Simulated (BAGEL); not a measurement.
**CH3GaO (Ga(CO)H3): HF/3-21G (density fitting with qzvpp-jkfit)**

What is the electronic atomisation energy of CH3GaO (Ga(CO)H3) at HF/3-21G (density fitting with qzvpp-jkfit)? 

Program for the calculation: BAGEL 1.2.2.

21 further runs of the same task are left out: 3 that didn't finish, 18 set aside as unsound or not needed.

## Step 1: The system as given

CH3GaO: 6 atoms, total charge 0, spin state singlet. SMILES: `[H][Ga]([H])([H])<-[C-]#[O+]`. Geometry: a GFN1-xTB relaxation, a rough one for these elements and not checked as a minimum.

Bond lengths: Ga1–C2 2.133 Å, C2–O3 1.121 Å, Ga1–H4 1.545 Å, Ga1–H5 1.543 Å, Ga1–H6 1.545 Å. Angles: Ga1–C2–O3 177.0°, C2–Ga1–H4 96.0°, C2–Ga1–H5 97.5°, C2–Ga1–H6 95.7°, H4–Ga1–H5 118.8°, H4–Ga1–H6 118.7°, H5–Ga1–H6 118.9°.

## Step 2: A single-point energy at HF/3-21G (density fitting with qzvpp-jkfit)

The input, calc.json:

```json
{ "bagel": [

{
  "title": "molecule",
  "basis": "3-21g",
  "df_basis": "qzvpp-jkfit",
  "angstrom": true,
  "geometry": [
    { "atom": "Ga", "xyz": [      -0.013780,       0.006820,      -0.811750 ] },
    { "atom": "C", "xyz": [       0.011520,       0.019460,       1.321310 ] },
    { "atom": "O", "xyz": [       0.042620,      -0.030650,       2.440900 ] },
    { "atom": "H", "xyz": [       1.520390,       0.007120,      -0.990510 ] },
    { "atom": "H", "xyz": [      -0.785240,       1.327580,      -1.012910 ] },
    { "atom": "H", "xyz": [      -0.775520,      -1.330330,      -0.947040 ] }
  ]
},

{
  "title": "hf"
},

{
  "title": "print",
  "file": "orbitals.molden",
  "orbitals": true
}

]}
```

On the command line:

```console
$ BAGEL_NUM_THREADS=1 BAGEL calc.json > calc.out
```

The log of the run:

```text
* using 1 threads per process

  ===============================================================
  ===============================================================

  *** Geometry ***

  { "atom" : "Ga", "xyz" : [     -0.026040,      0.012888,     -1.533985 ] },
  { "atom" : "C", "xyz" : [      0.021770,      0.036774,      2.496914 ] },
  { "atom" : "O", "xyz" : [      0.080540,     -0.057920,      4.612632 ] },
  { "atom" : "H", "xyz" : [      2.873121,      0.013455,     -1.871793 ] },
  { "atom" : "H", "xyz" : [     -1.483889,      2.508763,     -1.914122 ] },
  { "atom" : "H", "xyz" : [     -1.465520,     -2.513959,     -1.789646 ] },

  Number of auxiliary basis functions:      472

  Since a DF basis is specified, we compute 2- and 3-index integrals:
    o Being stored without compression. Storage requirement is 0.008 GB

  Number of basis functions:       46
  Number of electrons      :       48

    * METHOD: MOLECULE                             0.16

  *** RHF ***

  === Nuclear Repulsion ===
   148.4291407331

      * DIIS with orbital gradients will be used.

  === RHF iteration (3-21g) ===
      0      -2027.55664301          0.02109571           0.03
      1      -2027.58462275          0.02053030           0.03
      2      -2027.63350539          0.00128850           0.03
[... 8 lines of this table left out ...]
     11      -2027.63422238          0.00000001           0.03
    * SCF iteration converged.

    * Permanent dipole moment:
           (   -0.001721,    -0.025375,    -0.878877) a.u.

    * METHOD: HF                                   0.48

    * METHOD: PRINT                                0.01

  ===============================================================
```

It took 0.76 s on 1 thread of Arm Neoverse V1, shared host.

## Step 3: The C atom at the same level

The input, input.json:

```json
{ "bagel" : [

{
  "title" : "molecule",
  "basis" : "3-21g",
  "df_basis" : "qzvpp-jkfit",
  "angstrom" : true,
  "geometry" : [
    { "atom" : "C", "xyz" : [    0.000000,    0.000000,    0.000000 ] }
  ]
},
{
  "title" : "uhf",
  "nopen" : 2
},
{
  "title" : "print",
  "file" : "orbitals.molden",
  "orbitals" : true
}

]}
```

Run the same way, it converges to -37.48108 Eh (log not shown).

## Step 4: The Ga atom at the same level

The input, calc.json:

```json
{ "bagel": [

{
  "title": "molecule",
  "basis": "3-21g",
  "df_basis": "qzvpp-jkfit",
  "angstrom": true,
  "geometry": [
    { "atom": "Ga", "xyz": [       0.000000,       0.000000,       0.000000 ] }
  ]
},

{ "title": "uhf", "nopen": 1 },

{ "title": "print", "file": "orbitals.molden", "orbitals": true }

]}
```

Run the same way, it converges to -1913.78932 Eh (log not shown).

## Step 5: The H atom

Edit input.json of step 3 so:

```diff
@@ -8,3 +8,3 @@
   "geometry" : [
-    { "atom" : "C", "xyz" : [    0.000000,    0.000000,    0.000000 ] }
+    { "atom" : "H", "xyz" : [    0.000000,    0.000000,    0.000000 ] }
   ]
@@ -13,3 +13,3 @@
   "title" : "uhf",
-  "nopen" : 2
+  "nopen" : 1
 },
```

Run the same way, it converges to -0.49620 Eh (log not shown).

## Step 6: The O atom

The input, input.json:

```json
{ "bagel": [

{
  "title": "molecule",
  "basis": "3-21g",
  "df_basis": "qzvpp-jkfit",
  "angstrom": "true",
  "geometry": [
    { "atom": "O", "xyz": [       0.000000,       0.000000,       0.000000 ] }
  ]
},

{
  "title": "uhf",
  "nopen": 2
},

{
  "title": "print",
  "file": "orbitals.molden",
  "orbitals": "true"
}

]}
```

Run the same way, it converges to -74.39351 Eh (log not shown).

## Step 7: Results

At HF/3-21G (density fitting with qzvpp-jkfit):

| quantity | value |
| --- | --- |
| molecule: total energy | -2027.63422 Eh |
| molecule: dipole moment | 2.23 D |
| molecule: HOMO energy | -11.25 eV |
| molecule: LUMO energy | 2.23 eV |
| molecule: HOMO–LUMO gap | 13.48 eV |
| C atom: total energy | -37.48108 Eh |
| C atom: dipole moment | 0.00 D |
| C atom: ⟨S²⟩ | 2.001 |
| Ga atom: total energy | -1913.78932 Eh |
| Ga atom: dipole moment | 0.00 D |
| Ga atom: ⟨S²⟩ | 0.750 |
| H atom: total energy | -0.49620 Eh |
| H atom: dipole moment | 0.00 D |
| H atom: ⟨S²⟩ | 0.750 |
| O atom: total energy | -74.39351 Eh |
| O atom: dipole moment | 0.00 D |
| O atom: ⟨S²⟩ | 2.001 |
| electronic atomisation energy | 13.108 eV |

In words: Taking the molecule apart into free atoms costs 13.11 eV (302 kcal/mol), before zero-point energy and without spin-orbit coupling. Hartree–Fock lacks the correlation of the bonding pairs, which as a rule makes this value much too low; in minimal bases other errors can mask that. The basis has no polarisation functions, which makes bonds too weak.
